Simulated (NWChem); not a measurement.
# A workflow on CHNO3Ti

We compute a single-point energy (singlet CHNO3Ti, HF/6-31G*), then the energy (singlet TiO2, HF/6-31G*), then a single-point energy (singlet CHNO, HF/6-31G*), then the energy (singlet TiO2, HF/6-31G*), then the energy (singlet CHNO, HF/6-31G*) of CHNO3Ti and its partners. 

The calculation is run with NWChem 7.3.0.

**1. The system as given**

The species is CHNO3Ti (7 atoms), meant as a singlet with charge 0. The two molecules were placed rigidly side by side, at 0.8 times their contact distance; the pair isn't optimised.

Bond lengths: O1–Ti2 1.628 Å, Ti2–O3 1.628 Å, N4–C5 1.208 Å, C5–O6 1.161 Å, N4–H7 1.004 Å. Angles: O1–Ti2–O3 111.8°, N4–C5–O6 173.0°, C5–N4–H7 125.4°.

**2. The energy at HF/6-31G(d) (spherical functions) (run 1)**

Input file nw.nw:

```
start nw
title "CHNO3Ti hf"
memory 2200 mb
geometry units angstroms noautosym nocenter noautoz
O        0.921030       0.928800       0.444600
Ti       0.135030      -0.492000       0.331600
O       -1.056070      -0.436800      -0.776200
N       -0.446220      -1.605660       4.963030
C       -0.824790      -1.511550       3.819480
O       -1.138170      -1.289390       2.724190
H       -0.540180      -2.421160       5.541550
end
basis spherical bse
* library 6-31G*
end
scf
thresh 1e-08
maxiter 80
noprint "final vectors analysis"
end
task scf energy
```

Launch:

```bash
$ nwchem nw.nw > nw.out
```

The log of the run (excerpt; [...] marks lines left out):

```text
[...]
  functions       =   106
[...]
  wavefunction    = RHF
[...]
         Total SCF energy =  -1165.813355611696
      One-electron energy =  -2192.322434572312
      Two-electron energy =    728.192797320218
 Nuclear repulsion energy =    298.316281640398
        Time for solution =     62.4s
[...]
```

Wall time 64 s (1 thread of Intel Xeon Platinum 8488C (Sapphire Rapids), shared host); peak memory 0.099 GiB.

**3. TiO2: the energy at HF/6-31G(d) (spherical functions) (run 2)**

Input file o2ti.nw:

```
start o2ti
title "O2Ti hf"
memory 2200 mb

geometry units angstroms noautosym nocenter noautoz
 O        0.921030       0.928800       0.444600
 Ti       0.135030      -0.492000       0.331600
 O       -1.056070      -0.436800      -0.776200
end

basis "ao basis" spherical bse
 * library 6-31G*
end

scf
 thresh 1e-08
 maxiter 80
 print low
end

task scf energy
```

Launch:

```bash
$ nwchem o2ti.nw > o2ti.out
```

The log of the run (excerpt; [...] marks lines left out):

```text
[...]
  functions       =    62
[...]
  wavefunction    = RHF
[...]
         Total SCF energy =   -998.033098695754
      One-electron energy =  -1623.080024985535
      Two-electron energy =    498.036998080022
 Nuclear repulsion energy =    127.009928209759
        Time for solution =     22.1s
 Task  times  cpu:       22.5s     wall:       22.5s
[...]
```

Wall time 23 s (1 thread of Intel Xeon Platinum 8488C (Sapphire Rapids), shared host); peak memory 0.098 GiB.

**4. CHNO: a single-point energy at HF/6-31G(d) (spherical functions) (run 3)**

Input file work.nw:

```
start work
memory 2200 mb
charge 0

geometry units angstrom noautosym nocenter noautoz
   N     -0.446220    -1.605660     4.963030
   C     -0.824790    -1.511550     3.819480
   O     -1.138170    -1.289390     2.724190
   H     -0.540180    -2.421160     5.541550
end

basis spherical bse
   * library 6-31G*
end

scf
   thresh 1e-08
   maxiter 80
   noprint "final vectors analysis"
end

task scf energy
```

Launch:

```bash
$ nwchem work.nw > work.out
```

The log of the run (excerpt; [...] marks lines left out):

```text
[...]
  functions       =    44
[...]
  wavefunction    = RHF
[...]
         Total SCF energy =   -167.760123172925
      One-electron energy =   -346.181609047507
      Two-electron energy =    118.940871782160
 Nuclear repulsion energy =     59.480614092422
        Time for solution =      2.4s
[...]
```

Run time: 3.3 s. Hardware: 1 thread of Intel Xeon Platinum 8488C (Sapphire Rapids), shared host; peak memory 0.098 GiB.

**5. TiO2 among ghost functions: the energy at HF/6-31G(d) (spherical functions, with ghost functions) (run 4)**

Input file work.nw:

```
start work
title "O2Ti energy"
memory stack 880 mb heap 220 mb global 1100 mb
charge 0

geometry units angstrom noautosym nocenter noautoz
  O      0.921030     0.928800     0.444600
  Ti     0.135030    -0.492000     0.331600
  O     -1.056070    -0.436800    -0.776200
  bqN     -0.446220    -1.605660     4.963030
  bqC     -0.824790    -1.511550     3.819480
  bqO     -1.138170    -1.289390     2.724190
  bqH     -0.540180    -2.421160     5.541550
end

basis spherical bse
  O library 6-31G*
  Ti library 6-31G*
  bqN library N 6-31G*
  bqC library C 6-31G*
  bqO library O 6-31G*
  bqH library H 6-31G*
end

scf
  singlet
  rhf
  thresh 1e-08
  maxiter 80
  noprint "final vectors analysis"
end

task scf
```

Launch:

```bash
$ nwchem work.nw > work.out
```

The log of the run (excerpt; [...] marks lines left out):

```text
[...]
  functions       =   106
[...]
  wavefunction    = RHF
[...]
         Total SCF energy =   -998.034497124162
      One-electron energy =  -1623.062642872634
      Two-electron energy =    498.018217538713
 Nuclear repulsion energy =    127.009928209759
        Time for solution =     73.7s
[...]
```

Wall time 76 s (1 thread of Intel Xeon Platinum 8488C (Sapphire Rapids), shared host); peak memory 0.1 GiB.

**6. CHNO among ghost functions: the energy at HF/6-31G(d) (spherical functions, with ghost functions) (run 5)**

Input file mymol.nw:

```
start mymol
memory stack 880 mb heap 220 mb global 1100 mb
geometry noautosym nocenter noautoz
   N       -0.446220      -1.605660       4.963030
   C       -0.824790      -1.511550       3.819480
   O       -1.138170      -1.289390       2.724190
   H       -0.540180      -2.421160       5.541550
   bqO      0.921030     0.928800     0.444600
   bqTi     0.135030    -0.492000     0.331600
   bqO     -1.056070    -0.436800    -0.776200
end
basis spherical bse
   N library 6-31G*
   C library 6-31G*
   O library 6-31G*
   H library 6-31G*
   bqO library O 6-31G*
   bqTi library Ti 6-31G*
end
scf
   thresh 1e-08
   maxiter 80
   noprint "final vectors analysis"
end
task scf energy
```

Launch:

```bash
$ nwchem mymol.nw > mymol.out
```

The log of the run (excerpt; [...] marks lines left out):

```text
[...]
  functions       =   106
[...]
  wavefunction    = RHF
[...]
         Total SCF energy =   -167.761330980459
      One-electron energy =   -346.145785678088
      Two-electron energy =    118.903840605207
 Nuclear repulsion energy =     59.480614092422
        Time for solution =     30.4s
[...]
```

Wall time 32 s (1 thread of Intel Xeon Platinum 8488C (Sapphire Rapids), shared host); peak memory 0.1 GiB.

**7. Summary of results**

| quantity | value |
| --- | --- |
| run 1, HF/6-31G*: total energy | -1165.81336 Eh |
| run 1, HF/6-31G*: dipole moment | 11.43 D |
| TiO2: total energy | -998.03310 Eh |
| CHNO: total energy | -167.76012 Eh |
| CHNO: dipole moment | 2.45 D |
| TiO2 among ghost functions: total energy | -998.03450 Eh |
| TiO2 among ghost functions: dipole moment | 8.03 D |
| CHNO among ghost functions: total energy | -167.76133 Eh |
| CHNO among ghost functions: dipole moment | 2.52 D |
| interaction energy of the rigid parts TiO2 and CHNO (parts in their own basis; closest atoms 2.83 Å apart) | -0.548 eV |
| interaction energy of the rigid parts TiO2 and CHNO (parts in the whole basis, counterpoise; closest atoms 2.83 Å apart) | -0.477 eV |

The interaction energy of the rigid parts TiO2 and CHNO (parts in their own basis; closest atoms 2.83 Å apart) is −0.55 eV (−12.6 kcal/mol): the parts attract. Without counterpoise this holds the superposition error of the basis. The interaction energy of the rigid parts TiO2 and CHNO (parts in the whole basis, counterpoise; closest atoms 2.83 Å apart) is −0.48 eV (−46.0 kJ/mol): the parts attract. The basis-set superposition error is 6.8 kJ/mol. Mulliken charges (run 1, HF/6-31G*) run from -0.79 on O1 to +1.54 on Ti2.
